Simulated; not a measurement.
This script drives the program's Python interface.

The script, `run_opt.py`:
```python
"""Geometry optimisation of C4H5BO2."""

import itertools
import warnings

import dft
from ase import Atoms
from ase.data import atomic_numbers, covalent_radii
import numpy as np

warnings.simplefilter("ignore", dft.DeckWarning)

atoms = Atoms(["C", "C", "B", "O", "C", "C", "O", "H", "H", "H", "H", "H"], positions=[
    (-1.7854, -2.2408, 0.6378),
    (-0.9988, -1.4551, 0.1826),
    (0.0408, -0.5024, -0.3937),
    (0.6215, -0.6683, -1.7545),
    (0.6587, 0.668, 0.5034),
    (0.3558, 2.0224, -0.0955),
    (-0.7608, 2.4366, -0.1149),
    (-2.5319, -2.8317, 1.0081),
    (1.3262, -1.2744, -1.6313),
    (1.7586, 0.5472, 0.6239),
    (0.2132, 0.632, 1.5641),
    (1.1791, 2.6114, -0.4959),
])
molecule = dft.Crystal.molecule_from_ase(atoms)

setup = (
    molecule.calculation()
    .basis(gaussian="cc-pVDZ")
    .functional("pbe0", dispersion="d4")
)
symbols = [site.symbol for site in molecule.cartesian_sites]
start = np.array([site.position_ang for site in molecule.cartesian_sites], dtype=float)
def progress(event):
    if event["event"] == "relax_step":
        row = event["data"]
        print(f"step {row['step']:3d}  E = {row['lagrangian_ev']:.6f} eV  largest force component {row['allowed_force_max_ev_ang']:.4f} eV/A")


rep = setup.relax(force_tolerance=0.01).session().plan().execute(on_event=progress).report
end = np.array(rep["positions_ang"])

print("reference energy %16.6f eV" % rep["reference_energy_ev"])
print("total energy     %16.6f eV" % rep["free_energy_ev"])
print("occupied orbitals outside the frozen core (up, down):", rep["n_occupied"], " frozen:", rep["n_frozen"], " virtual:", rep["n_virtual"])

# pairs closer than 1.2 times the sum of covalent radii, before or after
radius = [covalent_radii[atomic_numbers[s]] for s in symbols]
span = lambda where, i, j: np.linalg.norm(where[i] - where[j])
bonded = [(i, j) for i, j in itertools.combinations(range(len(symbols)), 2) if min(span(start, i, j), span(end, i, j)) < 1.2 * (radius[i] + radius[j])]
print("pair        before    after (A)")
for i, j in bonded:
    print(f"{symbols[i]}{i}-{symbols[j]}{j}".ljust(10), f"{span(start, i, j):8.4f} {span(end, i, j):8.4f}")
for first, second in list(itertools.combinations(bonded, 2)):
    shared = set(first) & set(second)
    if shared and symbols[(j := shared.pop())] != "H":
        i, k = sorted((set(first) | set(second)) - {j})
        u, v = end[i] - end[j], end[k] - end[j]
        angle = np.degrees(np.arccos(np.clip(u @ v / np.linalg.norm(u) / np.linalg.norm(v), -1, 1)))
        print(f"final angle {symbols[i]}{i}-{symbols[j]}{j}-{symbols[k]}{k}: {angle:.2f} deg")
with open("c4h5bo2_opt.xyz", "w") as handle:
    handle.write(f"{len(symbols)}\nrelaxed C4H5BO2\n")
    handle.writelines(f"{s:2s} {x:11.6f} {y:11.6f} {z:11.6f}\n" for s, (x, y, z) in zip(symbols, end))
```

It is started by `python run_opt.py`. Estimate its wall time and peak memory on 1 thread of Arm Neoverse V1, on a shared host.

It took about 6.2 min, with a peak of 0.36 GiB, for 1 run of the engine.

```console
$ python run_opt.py
step   1  E = -8988.567423 eV  largest force component 2.5894 eV/A
step   2  E = -8988.818859 eV  largest force component 2.2368 eV/A
step   3  E = -8988.927765 eV  largest force component 2.0642 eV/A
step   4  E = -8989.184364 eV  largest force component 1.8517 eV/A
step   5  E = -8989.473460 eV  largest force component 1.0327 eV/A
step   6  E = -8989.597175 eV  largest force component 0.7206 eV/A
step   7  E = -8989.668376 eV  largest force component 0.5973 eV/A
step   8  E = -8989.682502 eV  largest force component 1.1538 eV/A
step   9  E = -8989.688700 eV  largest force component 0.5086 eV/A
step  10  E = -8989.695707 eV  largest force component 0.1972 eV/A
[... 30 cycles left out ...]
step  41  E = -8989.709363 eV  largest force component 0.0193 eV/A
step  42  E = -8989.709547 eV  largest force component 0.0077 eV/A
step  43  E = -8989.708712 eV  largest force component 0.1946 eV/A
step  44  E = -8989.709806 eV  largest force component 0.0377 eV/A
step  45  E = -8989.709853 eV  largest force component 0.0293 eV/A
step  46  E = -8989.709928 eV  largest force component 0.0315 eV/A
step  47  E = -8989.709715 eV  largest force component 0.0667 eV/A
step  48  E = -8989.710009 eV  largest force component 0.0219 eV/A
step  49  E = -8989.710023 eV  largest force component 0.0167 eV/A
step  50  E = -8989.710040 eV  largest force component 0.0073 eV/A
reference energy     -8989.506991 eV
total energy         -8989.710066 eV
occupied orbitals outside the frozen core (up, down): [25, 25]  frozen: 0  virtual: [98, 98]
pair        before    after (A)
C0-C1        1.2014   1.2180
C0-H7        1.0215   1.0743
C1-B2        1.5233   1.5368
B2-O3        1.4888   1.3590
B2-C4        1.5989   1.5782
O3-H8        0.9376   0.9657
C4-C5        1.5116   1.4979
C4-H9        1.1131   1.1081
C4-H10       1.1510   1.1006
C5-O6        1.1911   1.2060
C5-H11       1.0886   1.1202
final angle C1-C0-H7: 179.81 deg
final angle C0-C1-B2: 179.88 deg
final angle C1-B2-O3: 120.43 deg
final angle C1-B2-C4: 121.02 deg
final angle O3-B2-C4: 118.54 deg
final angle B2-O3-H8: 112.00 deg
final angle B2-C4-C5: 113.97 deg
final angle B2-C4-H9: 105.20 deg
final angle B2-C4-H10: 111.04 deg
final angle C5-C4-H9: 108.98 deg
final angle C5-C4-H10: 109.98 deg
final angle C4-C5-O6: 124.28 deg
final angle C4-C5-H11: 114.96 deg
final angle H9-C4-H10: 107.33 deg
final angle O6-C5-H11: 120.75 deg
```

`c4h5bo2_opt.xyz`, as written:
```text
12
relaxed C4H5BO2
C    -1.350939   -2.598604    0.639038
C    -0.756954   -1.624012    0.213822
B    -0.004791   -0.395417   -0.321455
O     0.424871   -0.358880   -1.610181
C     0.311458    0.835677    0.613938
C     0.732812    2.068833   -0.124633
O     0.094804    3.091750   -0.158309
H    -1.875988   -3.456314    1.016830
H     0.194844   -1.164031   -2.091162
H     1.145435    0.501291    1.262354
H    -0.542629    1.063446    1.269605
H     1.704077    1.981162   -0.675747
```

Notes:
- Total energies depend on the basis set; only differences at equal settings carry meaning.
- The end point is the stationary point reached from this start; no frequency run checks that it is a minimum, and the basis set is modest.
- Total less reference energy is the dispersion correction.
